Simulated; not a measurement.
# NiP: from a guess to a relaxed structure, part 2 of 2

The task: take a trial cell of NiP to zero force and stress.

DFT PBE, scalar-relativistic, plane waves, PAW.

## Step 4: Full relaxation

The end of the coarse run is made exact in the group found at a tolerance of 0.06 Å and reduced to its primitive cell. The moments had died out, so spin is switched off.

input.yaml

```yaml
crystal:
  lattice:
    - [2.8868336885, 0.0, 0.0]
    - [0.0, 2.8868336885, 0.0]
    - [0.0, 0.0, 2.8868336885]
  atoms:
    - { symbol: Ni, position: [0.0, 0.0, 0.0] }
    - { symbol: P, position: [0.5, 0.5, 0.5] }
basis:
  ecutwfc: 420
kpoints:
  mp_grid: { grid: [20, 20, 20] }
hamiltonian:
  xc: pbe
scf:
  occupations: { method: gaussian, width: 0.1 }
output:
  forces: true
  stress: true
  eigenvalues: true
relax:
  adjacent_minimum: "off"
  f_tol: 0.01
  max_steps: 80
  cell: { stress_tol: 0.05 }
```

Command:

```bash
> dft run input.yaml --threads 1 --pin off --max-ram 2560MiB --backend cpu --events-out ev --progress --plain --runs-dir out
```

What it wrote (excerpt; [...] marks lines left out):

```text
Warning: RAYON_NUM_THREADS=1 ignored (pool sized by the plan → 1); use --threads N
[...]
Pseudopotentials: kind: paw
Pseudopotential: Ni, paw, valence charge 18, recommended cutoff 420 eV (normal), Ni.paw
Pseudopotential: P, paw, valence charge 5, recommended cutoff 420 eV (normal), P.paw
Functional definition: PBE
[...]
Crystal: 2 atoms, lattice volume = 24.058 Å³
Basis set: ecut = 420 eV, 461 PW (Γ), exchange–correlation on 40×40×40 points (8 copies of the dense FFT grid, shifted against one another)
Bands: 16, of which v1, the nominal top of the filled ones, is band 12 counted from 1 (11 counted from 0)
Symmetry: 48 space group operations
Space group: Pm-3m (ITA 221), of the structure as read, at distance tolerance 2.9e-5 Å
k-points: 286 of 8000
[...]
SCF iter   1: F=—  HF=-6595.479770 eV  |F-HF|=—  |Δ(HF+E_count)|=         —  Δρ=9.94e-3  dr2=1.99e-2  ethr=1.77e-3  ⟨swp⟩=5.2  Hψ=23044  notcnv=0
[...]
        0.001924      -0.000000       0.000000
       -0.000000       0.001924       0.000000
        0.000000       0.000000       0.001924
  P = ⅓ Tr σ = 0.0019 GPa (0.019 kbar)
--- Band table (eV; the first three rows and the last of 286) ---
  k-point 0: bands = ["-87.8869", "-48.2959", "-48.2959", "-48.2959", "0.4621", "12.1364", "12.1364", "13.8530", "13.8530", "13.8530", "16.0011", "16.0011", "16.0011", "21.9402", "22.3443", "22.3443"]
[...]
--- Relaxed structure (3 steps of the walk, 3 accepted, 1 SCFs on fresh bases) ---
  F+E_penalty+E_count = -6595.47844241 eV   max|allowed force component| = 6.574e-32 eV/Å   (the final SCF, on the basis selected at the relaxed cell)
  cell:  # Å, volume = 23.9727 Å³
    - [2.883406319382191, -2.728400754548584e-34, -2.4876595115001794e-34]
    - [-2.5679065925163143e-34, 2.883406319382191, -2.527783052008247e-34]
    - [-2.4876595115001794e-34, -2.527783052008247e-34, 2.883406319382191]
  atoms:
    - { symbol: Ni, position: [-1.0858441949104379e-38, -4.3433767794521383e-38, 3.950278168715284e-50] }
    - { symbol: P, position: [0.5, 0.5, 0.5] }
```

Run time: 26 s. Hardware: 1 thread of Arm Neoverse V1, shared host; peak memory 0.34 GiB.

The steps of the relaxation:

```
step  E - E(step 1) (eV/cell)  largest force component (eV/Å)  pressure (GPa)  volume (Å³)
   1                   0.0000                          0.0000           -0.57        24.06
   2                  -0.0001                          0.0000           -0.23        24.01
   3                  -0.0002                          0.0000            0.00        23.97
   4                  -0.0002                          0.0000            0.00        23.97
```

Step 1 is the start. Step 4 repeats the geometry before it on a plane-wave basis chosen anew for that cell, so its energy need not be comparable with the rows above.

|  | before | after | change |
| --- | --- | --- | --- |
| a (Å) | 2.887 | 2.883 | -0.1 % |
| b (Å) | 2.887 | 2.883 | -0.1 % |
| c (Å) | 2.887 | 2.883 | -0.1 % |
| volume (Å³/atom) | 12.03 | 11.99 | -0.4 % |
| shortest distance (Å) | 2.500 | 2.497 | -0.1 % |
| space group (0.01 Å) | Pm-3m | Pm-3m | same |

The run keeps the 48 symmetry operations of the start, so it could not have lowered the symmetry.

## Step 5: What came out

This closing draws on all 2 parts. Changes of volume or cell count from the first structure of part 1.

| quantity | value |
| --- | --- |
| symmetry at the end (tolerance 0.05 Å) | space group Pm-3m (No. 221) |
| conventional cell | a = 2.883 Å, b = 2.883 Å, c = 2.883 Å, α = 90.00°, β = 90.00°, γ = 90.00° |
| volume | 11.99 Å³/atom |
| energy over the elements, black P | -0.04 eV/atom |
| gap on the mesh | none (metal) |

In words: The space group Pm-3m (No. 221) is kept, and the volume per atom shrinks by 29.2 % from the first guess. The formation energy of this structure is too near zero to say whether it is bound against the elements. No finished test with a distortion of lower symmetry is shown, so the end may be a saddle point. A spin-polarised run here lost its starting moments, which speaks against magnetism, though one start doesn't rule it out. Other magnetic orders were not searched.
